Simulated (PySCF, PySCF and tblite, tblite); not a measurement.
# C3H10S2Si: a path driven as rotation about a bond, and NMR exchange

How fast is rotation about a bond in C3H10S2Si (`CC(C)SS[SiH3]`), and when do the exchanging lines merge?

Computed with tblite 0.8.0 (tight binding) and PySCF 2.14.0 (DFT, with response routines of our own); each step states its level. Atoms count from 0 throughout.

## (1) The molecule as given

16 atoms, charge 0, multiplicity 1; geometry from: force field or distance geometry start.

Bonds of the start (Å): C0–C1 1.54, C0–H6 1.10, C0–H7 1.09, C0–H8 1.10, C1–C2 1.52, C1–H9 1.09, C1–S3 1.85, C2–H10 1.08, C2–H11 1.10, C2–H12 1.11, S3–S4 2.06, S4–Si5 2.14, Si5–H13 1.49, Si5–H14 1.49, Si5–H15 1.49.

## (2) GFN2-xTB relaxation, start minimum

The job: settings as JSON, then the geometry in Å.

```
{"job": {"xc": "GFN2-xTB", "basis": "xTB", "kind": "relax"}, "charge": 0, "multiplicity": 1}
C     -0.930400    -0.228700     1.073800
C     -1.287400     0.204500    -0.357700
C     -1.584600    -1.007600    -1.229500
S      0.010700     1.279600    -1.114300
S      1.703900     0.106600    -1.215200
Si     2.786200     0.830900     0.485400
H     -0.705400     0.641500     1.702000
H     -0.089800    -0.918300     1.110900
H     -1.789100    -0.741500     1.531400
H     -2.186600     0.823000    -0.297400
H     -0.757100    -1.705700    -1.294000
H     -1.863400    -0.697500    -2.247800
H     -2.453400    -1.557100    -0.818400
H      4.080900     0.094000     0.585600
H      1.996100     0.600400     1.724100
H      3.061700     2.284800     0.349700
```

Run with:

```bash
$ OMP_NUM_THREADS=1 python ens_run.py task.json out
```

The driver reads the study from task.json and runs its stages one after another.

Log:

```text
step      E/eV     max force
  0    -538.47675    1.253
  1    -538.53311    0.669
  2    -538.56262    0.328
  3    -538.57064    0.322
  4    -538.58241    0.219
  5    -538.58861    0.188
  6    -538.59239    0.167
  7    -538.59526    0.167
  8    -538.59839    0.146
  9    -538.60059    0.120
 10    -538.60212    0.098
 11    -538.60338    0.120
 12    -538.60470    0.155
 13    -538.60608    0.126
 14    -538.60724    0.080
 15    -538.60819    0.115
 16    -538.60920    0.122
 17    -538.61022    0.105
 18    -538.61096    0.067
 19    -538.61144    0.057
 20    -538.61183    0.072
 21    -538.61228    0.070
 22    -538.61273    0.049
 23    -538.61306    0.041
 24    -538.61328    0.035
 25    -538.61347    0.047
 26    -538.61365    0.039
 27    -538.61382    0.037
 28    -538.61398    0.030
 29    -538.61414    0.040
 30    -538.61429    0.042
 31    -538.61441    0.025
 32    -538.61448    0.017
 33    -538.61454    0.020
 34    -538.61461    0.025
 35    -538.61470    0.031
 36    -538.61482    0.035
 37    -538.61494    0.025
 38    -538.61505    0.022
 39    -538.61513    0.027
 40    -538.61520    0.026
 41    -538.61529    0.028
 42    -538.61542    0.034
 43    -538.61556    0.034
 44    -538.61567    0.020
 45    -538.61572    0.013
 46    -538.61574    0.014
 47    -538.61578    0.016
 48    -538.61582    0.019
 49    -538.61588    0.023
 50    -538.61592    0.019
 51    -538.61594    0.012
 52    -538.61596    0.012
 53    -538.61598    0.014
 54    -538.61601    0.012
 55    -538.61602    0.010
 56    -538.61604    0.009
 57    -538.61606    0.014
 58    -538.61609    0.019
 59    -538.61611    0.016
 60    -538.61613    0.011
 61    -538.61614    0.009
 62    -538.61615    0.010
 63    -538.61617    0.013
 64    -538.61618    0.009
 65    -538.61620    0.012
 66    -538.61622    0.014
 67    -538.61624    0.018
 68    -538.61627    0.020
 69    -538.61630    0.012
 70    -538.61632    0.011
 71    -538.61633    0.010
 72    -538.61635    0.016
 73    -538.61637    0.016
 74    -538.61639    0.009
 75    -538.61640    0.007
 76    -538.61641    0.010
 77    -538.61642    0.011
 78    -538.61643    0.009
 79    -538.61644    0.008
 80    -538.61645    0.006
 81    -538.61646    0.010
 82    -538.61647    0.013
 83    -538.61648    0.011
 84    -538.61649    0.007
 85    -538.61650    0.005
 86    -538.61650    0.007
 87    -538.61651    0.013
 88    -538.61653    0.019
 89    -538.61655    0.018
 90    -538.61657    0.010
 91    -538.61658    0.008
 92    -538.61659    0.010
 93    -538.61660    0.017
 94    -538.61663    0.023
 95    -538.61666    0.019
 96    -538.61668    0.009
 97    -538.61669    0.008
 98    -538.61670    0.008
 99    -538.61670    0.009
100    -538.61671    0.005
101    -538.61671    0.004
102    -538.61672    0.005
103    -538.61672    0.009
104    -538.61673    0.009
105    -538.61673    0.005
106    -538.61674    0.006
107    -538.61674    0.007
108    -538.61675    0.009
109    -538.61676    0.011
110    -538.61677    0.010
111    -538.61678    0.014
112    -538.61680    0.014
113    -538.61682    0.020
114    -538.61684    0.018
115    -538.61686    0.009
116    -538.61686    0.006
117    -538.61687    0.006
118    -538.61688    0.010
119    -538.61688    0.007
120    -538.61688    0.003
```

Relaxing gained 0.140 eV and moved the atoms by 0.12 Å on average (rms).

## (3) Relaxed scan, rotation

The job: settings as JSON, then the geometry in Å.

```
{"job": {"xc": "GFN2-xTB", "basis": "xTB", "coordinate": [["t", [0, 1, 3, 4], 0.3333333333333333], ["t", [2, 1, 3, 4], 0.3333333333333333], ["t", [9, 1, 3, 4], 0.3333333333333333]], "kind": "drive"}, "charge": 0, "multiplicity": 1}
C     -0.978663    -0.271937     1.095298
C     -1.312371     0.177204    -0.314881
C     -1.581926    -0.984881    -1.252146
S      0.020449     1.252672    -1.000438
S      1.645307    -0.001776    -1.054607
Si     2.834452     0.878086     0.520040
H     -0.785168     0.585192     1.737114
H     -0.098933    -0.914075     1.086922
H     -1.811194    -0.837094     1.510222
H     -2.161474     0.866185    -0.304654
H     -0.701582    -1.621768    -1.321262
H     -1.824716    -0.622770    -2.248421
H     -2.415073    -1.578634    -0.880743
H      4.002064     0.014821     0.533508
H      2.052898     0.813517     1.748674
H      3.108329     2.254201     0.133962
```

Log:

```text
point  coordinate     E/eV
  0    -45.100     -538.59465
  1    -30.100     -538.55039
  2    -15.000     -538.50930
  3      0.200     -538.49554
  4     15.400     -538.49045
  5     30.500     -538.50439
  6     45.600     -538.53283
  7     60.500     -538.55712
```

The highest point is number 4, 2.4 kcal/mol above the first.

## (4) Nudged elastic band, leg 1

Changed since step 3:

```diff
@@ -1,2 +1,2 @@
-{"job": {"xc": "GFN2-xTB", "basis": "xTB", "coordinate": [["t", [0, 1, 3, 4], 0.3333333333333333], ["t", [2, 1, 3, 4], 0.3333333333333333], ["t", [9, 1, 3, 4], 0.3333333333333333]], "kind": "drive"}, "charge": 0, "multiplicity": 1}
+{"job": {"xc": "GFN2-xTB", "basis": "xTB", "kind": "neb"}, "charge": 0, "multiplicity": 1}
 C     -0.978663    -0.271937     1.095298
```

Log:

```text
image   E - E0 / eV
  0       0.0000
  1       0.0506
  2       0.1030
  3       0.1198
  4       0.1225
  5       0.0782
  6       0.0510
```

The highest point is number 4, 2.8 kcal/mol above the first.

## (5) Saddle search, leg 1

The job: settings as JSON, then the geometry in Å.

```
{"job": {"xc": "GFN2-xTB", "basis": "xTB", "kind": "saddle"}, "charge": 0, "multiplicity": 1}
C     -1.823450    -0.008264     1.261613
C     -1.309094     0.214165    -0.151459
C     -0.776495    -1.060572    -0.772937
S     -0.029205     1.560188    -0.015657
S      1.324503     1.188118    -1.508677
Si     2.919123     0.544476    -0.200402
H     -2.149449     0.932438     1.700216
H     -1.036666    -0.424496     1.885637
H     -2.663645    -0.699305     1.247410
H     -2.095505     0.636792    -0.780733
H      0.046906    -1.465131    -0.188128
H     -0.431002    -0.886583    -1.790041
H     -1.575124    -1.800423    -0.802243
H      3.936603     0.052974    -1.111261
H      2.349629    -0.493884     0.649008
H      3.312871     1.709506     0.577654
```

Log:

```text
step      E/eV     max force
  0    -538.49436   0.0404
  1    -538.49414   0.0581
  2    -538.49173   0.0827
  3    -538.49085   0.1019
  4    -538.49145   0.0411
  5    -538.49160   0.0228
  6    -538.49172   0.0096
  7    -538.49173   0.0017
lowest wavenumbers (cm-1): -48.8 65.2 87.8 112.8 182.2 207.0
```

Point group C1; 1 imaginary mode, 49i cm⁻¹, carried by C0, S3, C2, Si5. Steps downhill from it reached both ends.

## (6) Shieldings, start: PBE0/pcSseg-1

The job: settings as JSON, then the geometry in Å.

```
{"job": {"kind": "nmr", "xc": "PBE0", "basis": "pcSseg-1", "pop": false}, "charge": 0, "multiplicity": 1}
C     -0.978663    -0.271937     1.095298
C     -1.312371     0.177204    -0.314881
C     -1.581926    -0.984881    -1.252146
S      0.020449     1.252672    -1.000438
S      1.645307    -0.001776    -1.054607
Si     2.834452     0.878086     0.520040
H     -0.785168     0.585192     1.737114
H     -0.098933    -0.914075     1.086922
H     -1.811194    -0.837094     1.510222
H     -2.161474     0.866185    -0.304654
H     -0.701582    -1.621768    -1.321262
H     -1.824716    -0.622770    -2.248421
H     -2.415073    -1.578634    -0.880743
H      4.002064     0.014821     0.533508
H      2.052898     0.813517     1.748674
H      3.108329     2.254201     0.133962
```

Log:

```text
coarse grid: 14336 points
cycle   1  E = -1205.5511830526  dE =  3.760e-01  |g| = 3.415e-01  |ddm| = 3.557e+00
cycle   2  E = -1205.5520149258  dE = -8.319e-04  |g| = 3.456e-01  |ddm| = 6.591e-01
cycle   3  E = -1205.5827334392  dE = -3.072e-02  |g| = 3.923e-02  |ddm| = 3.363e-01
cycle   4  E = -1205.5830516973  dE = -3.183e-04  |g| = 1.980e-02  |ddm| = 7.062e-02
cycle   5  E = -1205.5831466129  dE = -9.492e-05  |g| = 4.590e-03  |ddm| = 2.286e-02
cycle   6  E = -1205.5831514699  dE = -4.857e-06  |g| = 9.544e-04  |ddm| = 4.857e-03
final grid: 122768 points
cycle   7  E = -1205.6226334589  dE = -3.775e-05  |g| = 7.757e-03  |ddm| = 3.100e-02
cycle   8  E = -1205.6226240239  dE =  9.435e-06  |g| = 9.691e-03  |ddm| = 1.592e-02
cycle   9  E = -1205.6226480212  dE = -2.400e-05  |g| = 9.580e-04  |ddm| = 9.892e-03
cycle  10  E = -1205.6226482524  dE = -2.312e-07  |g| = 1.882e-04  |ddm| = 1.180e-03
cycle  11  E = -1205.6226482603  dE = -7.950e-09  |g| = 4.873e-05  |ddm| = 1.923e-04
cycle  12  E = -1205.6226482609  dE = -5.250e-10  |g| = 1.894e-05  |ddm| = 8.061e-05
converged SCF energy = -1205.6226482609

GIAO shielding tensors (ppm)
atom      isotropic    diamagn.    paramagn.     s11        s22        s33       span
  0 C      164.230     248.986     -84.757    138.511    165.332    188.846     50.335
  1 C      139.643     250.762    -111.119    119.214    137.256    162.460     43.246
  2 C      163.216     247.856     -84.640    138.254    163.656    187.738     49.484
  3 S      404.755    1057.689    -652.934    230.609    385.115    598.542    367.933
  4 S      703.177    1058.376    -355.199    578.492    606.319    924.721    346.229
  5 Si     395.713     879.587    -483.873    344.357    391.521    451.262    106.905
  6 H       30.499      31.107      -0.609     25.832     28.496     37.169     11.337
  7 H       29.837      31.456      -1.619     25.736     31.306     32.468      6.733
  8 H       30.596      30.393       0.203     25.496     28.246     38.046     12.550
  9 H       29.056      32.151      -3.094     25.463     26.030     35.676     10.213
 10 H       29.900      30.189      -0.290     25.179     31.354     33.167      7.988
 11 H       30.391      29.739       0.652     25.559     27.945     37.670     12.111
 12 H       30.622      29.333       1.289     25.503     28.043     38.319     12.816
 13 H       26.969      28.670      -1.701     22.968     24.086     33.853     10.886
 14 H       27.289      29.520      -2.231     22.332     27.778     31.759      9.427
 15 H       27.213      28.799      -1.586     22.902     25.409     33.328     10.425
```

Run time: 16 s. Hardware: 1 thread of Intel Xeon Platinum 8488C, shared host; peak memory 0.81 GiB.

This run: HOMO -6.51 eV, LUMO -0.61 eV; dipole 2.00 D.

[end of part 1 of 2]
